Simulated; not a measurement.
C2H4F2Se, SMILES CC(F)(F)[SeH], a comparison of dispersion corrections

Computed with the Python package of the program (0.2.0).

`c2h4f2se_disp.py`:
```python
'''Size of D3 and D4 in C2H4F2Se.'''

import dft


def main() -> None:
    c2h4f2se = (
        dft.Crystal.molecule()
        .atom('C', (-0.4752, -0.8246, -0.2489))
        .atom('C', (0.5734, 0.2693, -0.2618))
        .atom('F', (0.9777, 0.4888, -1.5702))
        .atom('F', (1.7153, -0.1567, 0.5016))
        .atom('Se', (-0.089, 1.943, 0.4537))
        .atom('H', (-0.8698, -0.957, 0.7754))
        .atom('H', (-0.1111, -1.7259, -0.6868))
        .atom('H', (-1.3448, -0.4156, -0.879))
        .atom('H', (-0.288, 1.3324, 1.8989))
    )

    job = c2h4f2se.calculation().basis(gaussian='def2-SVP')
    for name in ['b3lyp', 'r2scan']:
        for correction in ('d3bj', 'd4'):
            summary = job.functional(name, dispersion=correction).run(threads=1, backend='cpu').report
            print(f'{name:8s} {correction:5s} total {summary["free_energy_ev"]:.5f} eV, of which dispersion {1000 * summary["dispersion"]["energy"]["ev"]:.2f} meV')


if __name__ == '__main__':
    main()
```

```console
$ python c2h4f2se_disp.py
b3lyp    d3bj  total -72909.65355 eV, of which dispersion -318.78 meV
b3lyp    d4    total -72909.62999 eV, of which dispersion -295.22 meV
DeckWarning: the engine holds no damping parameters fitted to this dispersion correction and functional, so the run takes those fitted to r2scan beside the three-body term, which d3bj leaves out (hamiltonian.dispersion, under Limitations)
r2scan   d3bj  total -72904.77197 eV, of which dispersion -47.97 meV
r2scan   d4    total -72904.76683 eV, of which dispersion -42.83 meV
```
(Warnings from the package without file and line.)

Reading the output:
- Total energies depend on the basis set; only differences at equal settings carry meaning.
- The geometry is a force-field or estimated start, not a minimum of this method, and the basis set is short of its limit. D4 holds the three-body term, and d3bj doesn't.
- b3lyp holds the VWN-RPA fit, as in Gaussian; the form of ORCA and Turbomole is b3lyp5.
- A dispersion term here runs with damping parameters fitted for another variant or functional.
- Run time: 21 s on 1 thread of Arm Neoverse V2, with other jobs on the host, peak memory 0.3 GiB.
